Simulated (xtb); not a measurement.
# PbH4 (SMILES [H][Pb]([H])([H])[H]) at GFN1-xTB

Wanted: a structure relaxation of PbH4. 

Program for the calculation: xtb 6.7.1.

1 further run of the same task is left out (set aside as unsound or not needed).

### 1 The structure to begin with

The species is PbH4 (5 atoms), meant as a singlet with charge 0. SMILES: `[H][Pb]([H])([H])[H]`. All atoms were displaced at random from a relaxed shape. The run starts from this shape.

Bond lengths: Pb1–H2 1.538 Å, Pb1–H3 1.923 Å, Pb1–H4 1.642 Å, Pb1–H5 1.687 Å. Angles: H2–Pb1–H3 107.1°, H2–Pb1–H4 110.4°, H2–Pb1–H5 119.0°, H3–Pb1–H4 102.6°, H3–Pb1–H5 103.5°, H4–Pb1–H5 112.6°.

### 2 A structure relaxation at GFN1-xTB

.CHRG reads:

```
0
```

.UHF reads:

```
0
```

xtb.inp reads:

```
$opt
   engine=rf
$end
```

start.xyz reads:

```xyz
5
PbH4
Pb    -0.12417    -0.01520     0.11419
H     -0.02778     0.10945     1.64375
H      1.67165     0.03454    -0.57107
H     -0.79091     1.34118    -0.52864
H     -0.75953    -1.42884    -0.55190
```

On the command line:

```
xtb start.xyz --gfn 1 --opt normal -I xtb.inp > run.log
```

Output:

```text
* xtb version 6.7.1
[...]
          :  # basis functions                  12          :
[...]
          :  # electrons                         8          :
[...]
          :  Hamiltonian                  GFN1-xTB          :
[...]
          :  net charge                          0          :
          :  unpaired electrons                  0          :
[...]
   *** convergence criteria satisfied after 9 iterations ***
[...]
   *** GEOMETRY OPTIMIZATION CONVERGED AFTER 11 ITERATIONS ***
[...]
   *** convergence criteria satisfied after 3 iterations ***
[...]
         ::                     SUMMARY                     ::
         :::::::::::::::::::::::::::::::::::::::::::::::::::::
         :: total energy              -3.755602923624 Eh    ::
         :: gradient norm              0.000619065148 Eh/a0 ::
         :: HOMO-LUMO gap              9.580864302810 eV    ::
         ::.................................................::
         :: SCC energy                -3.776549805350 Eh    ::
         :: -> electrostatic           0.028553295631 Eh    ::
         :: repulsion energy           0.021697782091 Eh    ::
         :: dispersion energy         -0.000750900365 Eh    ::
         :: halogen bond corr.         0.000000000000 Eh    ::
         :: add. restraining           0.000000000000 Eh    ::
         :: total charge               0.000000000000 e     ::
         :::::::::::::::::::::::::::::::::::::::::::::::::::::
[...]
         4        2.0000           -0.4584000             -12.4737 (HOMO)
         5                         -0.1063097              -2.8928 (LUMO)
[...]
     #   Z sym  total        # sym  WBO       # sym  WBO       # sym  WBO
 ---------------------------------------------------------------------------
     1  82 Pb   3.108 --     3 H    0.777     5 H    0.777     2 H    0.777
                             4 H    0.777
     2   1 H    0.991 --     1 Pb   0.777
     3   1 H    0.991 --     1 Pb   0.777
     4   1 H    0.991 --     1 Pb   0.777
     5   1 H    0.991 --     1 Pb   0.777
 ---------------------------------------------------------------------------
[...]
          | TOTAL ENERGY               -3.755602923624 Eh   |
          | GRADIENT NORM               0.000619065148 Eh/α |
          | HOMO-LUMO GAP               9.580864302810 eV   |
           -------------------------------------------------
[...]
```

Standard error:

```text
normal termination of xtb
```

It also wrote xtbopt.xyz:

```text
5
 energy: -3.755602923624 gnorm: 0.000619065148 xtb: 6.7.1
Pb          -0.00699393038028        0.00939815907323        0.02181095945597
H           -0.01937394473086        0.04921205448824        1.72435691346484
H            1.60346785418548        0.02924041788144       -0.53169068497137
H           -0.83428617783046        1.36613964360090       -0.58873654472318
H           -0.77355380124388       -1.41286027504381       -0.51941064322626
```

Wall time 0.065 s (1 thread of Intel Xeon at 2.70GHz, shared host).

The path in brief:

| step | energy from the first frame kept (eV) |
| --- | --- |
| 0 | 0.0000 |
| 1 | -0.3243 |
| 2 | -0.5089 |
| 3 | -0.5909 |
| 4 | -0.5866 |
| 5 | -0.6068 |
| 6 | -0.6055 |
| 7 | -0.6069 |
| 8 | -0.6064 |
| 9 | -0.6070 |
| 10 | -0.6071 |

After the run. Bond lengths: Pb1–H2 1.703 Å, Pb1–H3 1.703 Å, Pb1–H4 1.702 Å, Pb1–H5 1.704 Å. Angles: H2–Pb1–H3 109.4°, H2–Pb1–H4 109.7°, H2–Pb1–H5 109.5°, H3–Pb1–H4 109.5°, H3–Pb1–H5 109.4°, H4–Pb1–H5 109.4°.

### 3 Results

At GFN1-xTB:

| quantity | value |
| --- | --- |
| total energy at the end | -3.75560 Eh |
| dipole moment | 0.01 D |
| HOMO energy | -12.47 eV |
| LUMO energy | -2.89 eV |
| HOMO–LUMO gap | 9.58 eV |
| dispersion energy | -1.97 kJ/mol |

**Reading.** At the final geometry: Bond lengths: Pb1–H2 1.703 Å, Pb1–H3 1.703 Å, Pb1–H4 1.702 Å, Pb1–H5 1.704 Å. Angles: H2–Pb1–H3 109.4°, H2–Pb1–H4 109.7°, H2–Pb1–H5 109.5°, H3–Pb1–H4 109.5°, H3–Pb1–H5 109.4°, H4–Pb1–H5 109.4°. The optimisation took 11 steps and changed the energy by -0.607 eV.
